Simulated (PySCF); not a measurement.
# One shape, several levels: C3H8O2Si (SiH2Me(OAc))

We compute a comparison of 4 runs (B3LYP/6-31G*, SVWN5/6-31G*, SVWN5/cc-pVDZ, B3LYP/aug-cc-pVDZ) of C3H8O2Si (SiH2Me(OAc)). 

The results are computed with PySCF 2.14.0.

### 1 The molecule

C3H8O2Si has 14 atoms, charge 0, and is taken as a singlet. As SMILES, `[H][Si]([H])(C)OC(C)=O`. The shape is that of a GFN2-xTB optimisation. This is one conformer, not always the lowest.

Bond lengths: Si1–C4 1.891 Å, Si1–O8 1.668 Å, O8–C9 1.326 Å, C9–C10 1.504 Å, C9–O11 1.201 Å, Si1–H2 1.461 Å, Si1–H3 1.461 Å, C4–H5 1.084 Å, C4–H6 1.086 Å, C4–H7 1.086 Å, C10–H12 1.085 Å, C10–H13 1.088 Å, C10–H14 1.088 Å. Some angles: C4–Si1–O8 101.6°, Si1–O8–C9 122.0°, O8–C9–C10 112.5°, O8–C9–O11 122.4°, C10–C9–O11 125.1°, Si1–C4–H5 109.9°, Si1–C4–H6 111.8°, Si1–C4–H7 111.8°, H2–Si1–C4 112.7°, H2–Si1–O8 108.4°.

### 2 Energy and gradient at B3LYP/6-31G(d) (spherical functions) (run 1)

Input file run.py:

```python
# SiH2Me(OAc)
from pyscf import gto, dft

mol = gto.M(
    atom='''
Si     0.671670     1.139880     0.473320
H      0.623370     1.156550     1.933370
H      2.043280     1.142960    -0.028950
C     -0.395020     2.492580    -0.307670
H     -0.022950     3.469290    -0.019240
H     -1.430710     2.424470     0.011920
H     -0.382490     2.440870    -1.392610
O     -0.093040    -0.241760    -0.063930
C      0.343660    -1.453990     0.250990
C     -0.508650    -2.544730    -0.336970
O      1.316480    -1.629810     0.933160
H     -0.122580    -3.516820    -0.046730
H     -0.511370    -2.451630    -1.420650
H     -1.531640    -2.427850     0.013990
''',
    verbose=3,
    max_memory=1860,
    basis='6-31g*',
    spin=0,
    charge=0,
)

calc0 = dft.RKS(mol, xc='b3lyp')
calc0.grids.level = 5
calc0.conv_tol = 1e-10
calc0.kernel()
if not calc0.converged:
    calc0 = calc0.newton().run(calc0.mo_coeff, calc0.mo_occ)

etot = calc0.e_tot
print('Final energy', etot)
grad = calc0.nuc_grad_method().kernel()
calc0.analyze()
```

Run with:

```bash
$ OMP_NUM_THREADS=1 python run.py
```

What it wrote:

```text
converged SCF energy = -559.131756307622
[... 23 lines left out ...]
MO #14  energy= -0.705456336171795 occ= 2
[... 17 lines left out ...]
MO #32  energy= 0.11520986265794   occ= 0
[... 17 lines left out ...]
MO #50  energy= 0.571844299208008  occ= 0
[... 17 lines left out ...]
MO #68  energy= 0.985087055582749  occ= 0
[... 17 lines left out ...]
MO #86  energy= 1.83443289947364   occ= 0
[... 17 lines left out ...]
MO #104 energy= 3.10564436563243   occ= 0
[... 15 lines left out ...]
Dipole moment(X, Y, Z, Debye): -1.77017,  0.95755, -1.25300
```

It took 58 s on 1 thread of Intel Xeon at 2.70GHz, shared host; peak memory 1 GiB.

### 3 Energy and forces at SVWN5/6-31G(d) (spherical functions) (run 2)

Input file calc.py:

```python
import pyscf.grad
from pyscf import gto, dft

mol = gto.M(
    atom='''
Si       0.671670       1.139880       0.473320
H        0.623370       1.156550       1.933370
H        2.043280       1.142960      -0.028950
C       -0.395020       2.492580      -0.307670
H       -0.022950       3.469290      -0.019240
H       -1.430710       2.424470       0.011920
H       -0.382490       2.440870      -1.392610
O       -0.093040      -0.241760      -0.063930
C        0.343660      -1.453990       0.250990
C       -0.508650      -2.544730      -0.336970
O        1.316480      -1.629810       0.933160
H       -0.122580      -3.516820      -0.046730
H       -0.511370      -2.451630      -1.420650
H       -1.531640      -2.427850       0.013990
''',
    basis='6-31g*',
    max_memory=1860,
    spin=0,
    verbose=3,
)

ks = dft.RKS(mol, xc='svwn')
ks.conv_tol = 1e-10
ks.grids.level = 5
ks.kernel()
if not ks.converged:
    ks = ks.newton().run(ks.mo_coeff, ks.mo_occ)

energy = ks.e_tot
print('E = %.10f Eh' % energy)
grad = ks.Gradients().kernel()
ks.analyze()
```

Run with:

```bash
$ OMP_NUM_THREADS=1 python calc.py
```

What it wrote:

```text
converged SCF energy = -555.750140424645
[... 23 lines left out ...]
MO #14  energy= -0.634309370708444 occ= 2
[... 17 lines left out ...]
MO #32  energy= 0.0875192939305394 occ= 0
[... 17 lines left out ...]
MO #50  energy= 0.513010567512596  occ= 0
[... 17 lines left out ...]
MO #68  energy= 0.915751868645661  occ= 0
[... 17 lines left out ...]
MO #86  energy= 1.76319708675501   occ= 0
[... 17 lines left out ...]
MO #104 energy= 3.01526139457993   occ= 0
[... 15 lines left out ...]
Dipole moment(X, Y, Z, Debye): -1.81262,  0.99807, -1.28454
```

It took 43 s on 1 thread of Intel Xeon at 2.70GHz, shared host; peak memory 0.6 GiB.

Run 3 isn't shown in full; the table further down has it.

### 4 Energy and gradient at B3LYP/aug-cc-pVDZ (run 4)

Input file run.py:

```python
from pyscf import gto, dft

molecule = gto.M(
    atom='''
Si     0.671670     1.139880     0.473320
H      0.623370     1.156550     1.933370
H      2.043280     1.142960    -0.028950
C     -0.395020     2.492580    -0.307670
H     -0.022950     3.469290    -0.019240
H     -1.430710     2.424470     0.011920
H     -0.382490     2.440870    -1.392610
O     -0.093040    -0.241760    -0.063930
C      0.343660    -1.453990     0.250990
C     -0.508650    -2.544730    -0.336970
O      1.316480    -1.629810     0.933160
H     -0.122580    -3.516820    -0.046730
H     -0.511370    -2.451630    -1.420650
H     -1.531640    -2.427850     0.013990
''',
    verbose=4,
    max_memory=1860,
    basis='aug-cc-pvdz',
)

ks = dft.RKS(molecule, xc='b3lyp')
ks.grids.level = 5
ks.conv_tol = 1e-10
ks.kernel()
if not ks.converged:
    ks = ks.newton().run(ks.mo_coeff, ks.mo_occ)

energy = ks.e_tot
print('E(%s) = %.9f' % ('B3LYP', energy))
grad = ks.nuc_grad_method().kernel()
ks.analyze()
```

Run with:

```bash
$ OMP_NUM_THREADS=1 python run.py
```

What it wrote:

```text
PySCF version 2.14.0

[... 130 lines left out ...]
MO #24  energy= -0.367004925842868 occ= 2
[... 37 lines left out ...]
MO #62  energy= 0.203352229972512  occ= 0
[... 37 lines left out ...]
MO #100 energy= 0.531244338946328  occ= 0
[... 37 lines left out ...]
MO #138 energy= 1.03640500850136   occ= 0
[... 37 lines left out ...]
MO #176 energy= 1.91641344210481   occ= 0
[... 37 lines left out ...]
MO #214 energy= 3.80643962933351   occ= 0
[... 231 lines left out ...]
Dipole moment(X, Y, Z, Debye): -1.88805,  0.92192, -1.33285
```

It took 5.5 min on 1 thread of Intel Xeon at 2.70GHz, shared host; peak memory 1.8 GiB.

### 5 Overview of the runs

```
run                               level  energy (Eh)  dipole moment (D)  HOMO energy (eV)  LUMO energy (eV)  wall time
  1  B3LYP/6-31G* (spherical functions)  -559.131756               2.37             -7.39              0.34       58 s
  2  SVWN5/6-31G* (spherical functions)  -555.750140               2.44             -6.11             -0.76       43 s
  3                       SVWN5/cc-pVDZ  -555.781694               2.35             -6.15             -0.83       50 s
  4                   B3LYP/aug-cc-pVDZ  -559.185901               2.49             -7.75             -0.39    5.5 min
```

### 6 What came out

| quantity | value |
| --- | --- |
| run 4: total energy | -559.18590 Eh |
| run 4: dipole moment | 2.49 D |
| run 4: HOMO energy | -7.75 eV |
| run 4: LUMO energy | -0.39 eV |
| run 4: HOMO–LUMO gap | 7.37 eV |
| run 4: largest force on an atom | 1.728 eV/Å |

In words: The dipole moment (its size) runs from 2.35 D (SVWN5/cc-pVDZ) to 2.49 D (B3LYP/aug-cc-pVDZ). The two ends differ in method and basis. The HOMO–LUMO gap runs from 5.32 eV (SVWN5/cc-pVDZ) to 7.73 eV (B3LYP/6-31G*). Totals of different functionals can't be ranked against each other. All runs together took 8 min, the longest 5.5 min.
